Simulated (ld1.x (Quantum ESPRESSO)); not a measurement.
# Bk: variants of one ultrasoft potential

Aim: generate and test one potential in full, then change one design choice at a time and see what happens to hardness, ghosts and transferability.

Method: ld1.x (Quantum ESPRESSO) 7.5, LDA (PZ), scalar-relativistic.

**1. The design**

The settings as typed:

| Quantity | Value |
| --- | --- |
| element | berkelium (Bk, Z = 97) |
| type | ultrasoft |
| frozen core | [Xe] 4f14 5d10 |
| valence charge | 19 |
| reference configuration | 5f9 6s2 6p6 6d0 7s2 7p0 |
| partial waves | 6s (bound): rcut 2.00, rcutus 2.20 bohr; 7s (bound): rcut 2.00, rcutus 2.20 bohr; 6p (bound): rcut 2.20, rcutus 2.60 bohr; 7p (bound, empty): rcut 2.20, rcutus 2.60 bohr; 6d (bound, empty): rcut 3.70, rcutus 4.70 bohr; 6d channel at 4.45 Ry: rcut 3.70, rcutus 4.70 bohr; 5f (bound): rcut 0.90, rcutus 1.10 bohr; 5f channel at 0.9 Ry: rcut 0.90, rcutus 1.10 bohr |
| local potential | all-electron potential smoothed inside 2.90 bohr (lloc = -1) |
| core correction | Bessel-smoothed model core inside 0.65 bohr |
| augmentation charge | PSQ, inside the norm-conserving radii |

The outer shells as boxes (Hund's rule for the drawing; the calculation is spin-unpolarised):

```
[Xe] core
4f [↑↓][↑↓][↑↓][↑↓][↑↓][↑↓][↑↓]
5d [↑↓][↑↓][↑↓][↑↓][↑↓]
5f [↑↓][↑↓][↑ ][↑ ][↑ ][↑ ][↑ ]
6s [↑↓]
6p [↑↓][↑↓][↑↓]
6d [  ][  ][  ][  ][  ]
7s [↑↓]
7p [  ][  ][  ]
```

An earlier all-electron run gives the scale for the radii.

All-electron outer shells of the reference configuration (LDA (PZ), scalar-relativistic, ld1.x):

```
shell  level (eV)  outermost node (bohr)  outermost maximum (bohr)
   5p     -252.33                   0.37                      0.64
   5d     -121.41                   0.39                      0.71
   6s      -54.72                   0.70                      1.21
   6p      -23.93                   0.80                      1.47
   7s       -4.14                   1.59                      3.28
   5f       -3.73                   0.39                      0.89
   6d       -1.08                   0.96                      2.43
   7p       -0.95                   2.08                      5.08
```

**2. The first potential**

Bk.in

```
 &input
   title='Bk', zed=97., rel=1, dft='PZ', iswitch=3,
   config='[Rn] 5f9 6d0 7s2 7p0',
   nld=4, rlderiv=5.10, eminld=-6.0, emaxld=5.0, deld=0.02
 /
 &inputp
   pseudotype=3, tm=.true., lloc=-1, rcloc=2.90,
   nlcc=.true., new_core_ps=.true., rcore=0.65,
   which_augfun='PSQ', rmatch_augfun_nc=.true.,
   file_pseudopw='Bk.UPF', file_wfcaegen='ae.wfc', file_wfcncgen='nc.wfc', file_beta='beta', file_chi='chi', file_wfcusgen='us.wfc'
 /
8
6S  1  0   2.00   0.00  2.00  2.20  0.0
7S  2  0   2.00   0.00  2.00  2.20  0.0
6P  2  1   6.00   0.00  2.20  2.60  0.0
7P  3  1   0.00   0.00  2.20  2.60  0.0
6D  3  2   0.00   0.00  3.70  4.70  0.0
6D  3  2   0.00   4.45  3.70  4.70  0.0
5F  4  3   9.00   0.00  0.90  1.10  0.0
5F  4  3   0.00   0.90  0.90  1.10  0.0
 &test
   configts(1)='5f9 6s2 6p6 6d0 7s2 7p0'
 /
```

The run is started by

```console
$ ld1.x < Bk.in > Bk.out
```

What the program wrote to Bk.out (without the banner and most projector matrices):

```text
     Program LD1 v.7.5
     --------------------------- All-electron run ----------------------------

     Bk
     scalar relativistic calculation

     atomic number is 97.00
     dft =PZ   lsd =0 sic =0 latt =0  beta=0.20 tr2=1.0E-14
     Exchange-correlation= PZ
                           (   1   1   0   0   0   0   0)
     mesh =1295 r(mesh) =  99.51307 a.u. xmin = -7.00 dx = 0.01250
     1 Ry =  13.60569312 eV, c = 137.03599908

     n l     nl                  e(Ry)          e(Ha)          e(eV)
     1 0     1S 1( 2.00)     -9722.0503     -4861.0252   -132275.2333
     2 0     2S 1( 2.00)     -1855.5591      -927.7795    -25246.1673
     2 1     2P 1( 6.00)     -1509.2649      -754.6324    -20534.5947
     3 0     3S 1( 2.00)      -476.2860      -238.1430     -6480.2015
     3 1     3P 1( 6.00)      -381.4684      -190.7342     -5190.1424
     4 0     4S 1( 2.00)      -124.9468       -62.4734     -1699.9872
     4 1     4P 1( 6.00)       -94.0740       -47.0370     -1279.9414
     3 2     3D 1(10.00)      -306.3261      -153.1631     -4167.7794
     5 0     5S 1( 2.00)       -28.3646       -14.1823      -385.9194
     5 1     5P 1( 6.00)       -18.5457        -9.2729      -252.3276
     4 2     4D 1(10.00)       -65.5053       -32.7526      -891.2445
     6 0     6S 1( 2.00)        -4.0216        -2.0108       -54.7165
     5 2     5D 1(10.00)        -8.9234        -4.4617      -121.4089
     4 3     4F 1(14.00)       -36.0440       -18.0220      -490.4029
     6 1     6P 1( 6.00)        -1.7585        -0.8792       -23.9254
     5 3     5F 1( 9.00)        -0.2744        -0.1372        -3.7331
     6 2     6D 1( 0.00)        -0.0794        -0.0397        -1.0807
     7 0     7S 1( 2.00)        -0.3045        -0.1522        -4.1429
     7 1     7P 1( 0.00)        -0.0700        -0.0350        -0.9530

     final scf error:  8.7E-15 reached in  31 iterations

     Etot =  -64123.629290 Ry,  -32061.814645 Ha, -872446.422055 eV

     Ekin =   77429.125749 Ry,   38714.562874 Ha, 1053476.923717 eV
     Encl = -164229.856317 Ry,  -82114.928158 Ha,-2234461.026682 eV
     Eh   =   23686.620081 Ry,   11843.310041 Ha,  322272.883949 eV
     Exc  =   -1009.518803 Ry,    -504.759402 Ha,  -13735.203039 eV

     normalization and overlap integrals

     s(1S/1S) =  1.000000  <r> =   0.0126  <r2> =    0.0002  r(max) =   0.0074
     s(2S/2S) =  1.000000  <r> =   0.0528  <r2> =    0.0033  r(max) =   0.0445
     s(2P/2P) =  1.000000  <r> =   0.0500  <r2> =    0.0031  r(max) =   0.0388
     s(3S/3S) =  1.000000  <r> =   0.1364  <r2> =    0.0213  r(max) =   0.1256
     s(3P/3P) =  1.000000  <r> =   0.1420  <r2> =    0.0234  r(max) =   0.1304
     s(4S/4S) =  1.000000  <r> =   0.2937  <r2> =    0.0973  r(max) =   0.2795
     s(4P/4P) =  1.000000  <r> =   0.3190  <r2> =    0.1155  r(max) =   0.3013
     s(3D/3D) =  1.000000  <r> =   0.1295  <r2> =    0.0196  r(max) =   0.1068
     s(5S/5S) =  1.000000  <r> =   0.6002  <r2> =    0.4027  r(max) =   0.5699
     s(5P/5P) =  1.000000  <r> =   0.6794  <r2> =    0.5182  r(max) =   0.6378
     s(4D/4D) =  1.000000  <r> =   0.3300  <r2> =    0.1252  r(max) =   0.3051
     s(6S/6S) =  1.000000  <r> =   1.3267  <r2> =    1.9692  r(max) =   1.2066
     s(5D/5D) =  1.000000  <r> =   0.7892  <r2> =    0.7076  r(max) =   0.7138
     s(4F/4F) =  1.000000  <r> =   0.3215  <r2> =    0.1203  r(max) =   0.2626
     s(6P/6P) =  1.000000  <r> =   1.6878  <r2> =    3.2231  r(max) =   1.4737
     s(5F/5F) =  1.000000  <r> =   1.2515  <r2> =    2.0010  r(max) =   0.8939
     s(6D/6D) =  1.000000  <r> =   3.7415  <r2> =   17.6779  r(max) =   2.4298
     s(7S/7S) =  1.000000  <r> =   3.9298  <r2> =   17.5660  r(max) =   3.2798
     s(7P/7P) =  1.000000  <r> =   6.1930  <r2> =   44.3369  r(max) =   5.0799

     ------------------------ End of All-electron run ------------------------

     --------------------- Generating US pseudopotential ---------------------

      Generating local potential from pseudized AE potential:
      Matching radius rcloc =   2.9000

      Local pseudo, rcloc= 2.931 Estimated cut-off energy=     2.89 Ry

      Computing core charge for nlcc:

       r > 0.65 : true rho core
      Core charge pseudized with two Bessel functions
      Integrated core pseudo-charge :  28.20
      Wfc-us  6S rcutus= 2.226  Estimated cut-off energy=    11.38 Ry
      Wfc-us  7S rcutus= 2.226  Estimated cut-off energy=    22.89 Ry
      Wfc-us  6P rcutus= 2.586  Estimated cut-off energy=    12.74 Ry
      Wfc-us  7P rcutus= 2.586  Estimated cut-off energy=    23.25 Ry
      Wfc-us  6D rcutus= 4.713  Estimated cut-off energy=     5.21 Ry
      Wfc-us  6D rcutus= 4.713  Estimated cut-off energy=     6.75 Ry
      Wfc-us  5F rcutus= 1.105  Estimated cut-off energy=   126.86 Ry
      Wfc-us  5F rcutus= 1.105  Estimated cut-off energy=   130.24 Ry

      Problem with multipole  5  2:  5  2 l3=  4      0.0000164
      Problem with multipole  5  2:  6  2 l3=  4      0.0000341
      Problem with multipole  6  2:  6  2 l3=  2      0.0000104
      Problem with multipole  6  2:  6  2 l3=  4      0.0001328

     Q pseudized with Bessel functions
     Expected ecutrho=     636.1084 due to l1=  3   l2=  3

     ------------------- End of pseudopotential generation -------------------

     [... the all-electron block is printed once more ...]


     Computing logarithmic derivative in   5.11184
     Computing logarithmic derivative in   5.11184
     Computing the partial wave expansion
     R is outside the sphere for l=    0 j= 0.00
     R is outside the sphere for l=    0 j= 0.00
     R is outside the sphere for l=    1 j= 0.00
     R is outside the sphere for l=    1 j= 0.00
     R is outside the sphere for l=    2 j= 0.00
     R is outside the sphere for l=    2 j= 0.00
     R is outside the sphere for l=    3 j= 0.00
     R is outside the sphere for l=    3 j= 0.00

     ---------------------- Testing the pseudopotential ----------------------

     Bk
     scalar relativistic calculation

     atomic number is 97.00   valence charge is 19.00
     dft =PZ   lsd =0 sic =0 latt =0  beta=0.20 tr2=1.0E-14
     mesh =1295 r(mesh) =  99.51307 xmin = -7.00 dx = 0.01250

     n l     nl             e AE (Ry)        e PS (Ry)    De AE-PS (Ry)
     4 3     5F   1( 9.00)       -0.27438       -0.27434       -0.00004
     1 0     6S   1( 2.00)       -4.02159       -4.02155       -0.00004
     2 1     6P   1( 6.00)       -1.75849       -1.75846       -0.00002
     3 2     6D   1( 0.00)       -0.07943       -0.07943       -0.00001
     2 0     7S   1( 2.00)       -0.30450       -0.30449       -0.00001
     3 1     7P   1( 0.00)       -0.07005       -0.07005        0.00000

     eps = 3.9E-15  iter =  6

     Etot =  -64123.629290 Ry,  -32061.814645 Ha, -872446.422055 eV
     Etotps =  -316.773561 Ry,    -158.386781 Ha,   -4309.923867 eV

     Ekin =     142.624823 Ry,      71.312412 Ha,    1940.509579 eV
     Encl =    -440.647233 Ry,    -220.323616 Ha,   -5995.311027 eV
     Ehrt =     209.204811 Ry,     104.602406 Ha,    2846.376465 eV
     Ecxc =    -124.426716 Ry,     -62.213358 Ha,   -1692.911710 eV
     (Ecc =     -89.976464 Ry,     -44.988232 Ha,   -1224.192158 eV)
     Epseu=    -103.529248 Ry,     -51.764624 Ha,   -1408.587173 eV

     ---------------------- End of pseudopotential test ----------------------
```

Wall time 4.8 s (1 thread, shared host). (Generation and the later configuration tests together.)

Partial waves on a coarse radial grid (AE all-electron, PS pseudo):

| r (bohr) | 6d AE | 6d PS |
| --- | --- | --- |
| 0.235 | 0.1352 | 0.0007 |
| 0.470 | -0.1249 | 0.0055 |
| 0.705 | -0.1953 | 0.0179 |
| 0.940 | -0.0221 | 0.0402 |
| 1.175 | 0.1777 | 0.0735 |
| 1.410 | 0.3301 | 0.1170 |
| 1.645 | 0.4298 | 0.1687 |
| 1.880 | 0.4883 | 0.2250 |
| 2.115 | 0.5182 | 0.2820 |
| 2.350 | 0.5291 | 0.3354 |
| 2.585 | 0.5276 | 0.3813 |
| 2.820 | 0.5183 | 0.4168 |
| 3.055 | 0.5042 | 0.4402 |
| 3.290 | 0.4870 | 0.4513 |
| 3.525 | 0.4681 | 0.4512 |
| 3.760 | 0.4481 | 0.4419 |
| 3.995 | 0.4276 | 0.4262 |
| 4.230 | 0.4070 | 0.4070 |
| 4.465 | 0.3864 | 0.3865 |
| 4.700 | 0.3662 | 0.3662 |
| 4.935 | 0.3463 | 0.3463 |
| 5.170 | 0.3269 | 0.3269 |
| 5.405 | 0.3081 | 0.3081 |
| 5.640 | 0.2899 | 0.2899 |
| 5.875 | 0.2724 | 0.2724 |
| 6.110 | 0.2557 | 0.2557 |

(Continued in part 2 of 3.)
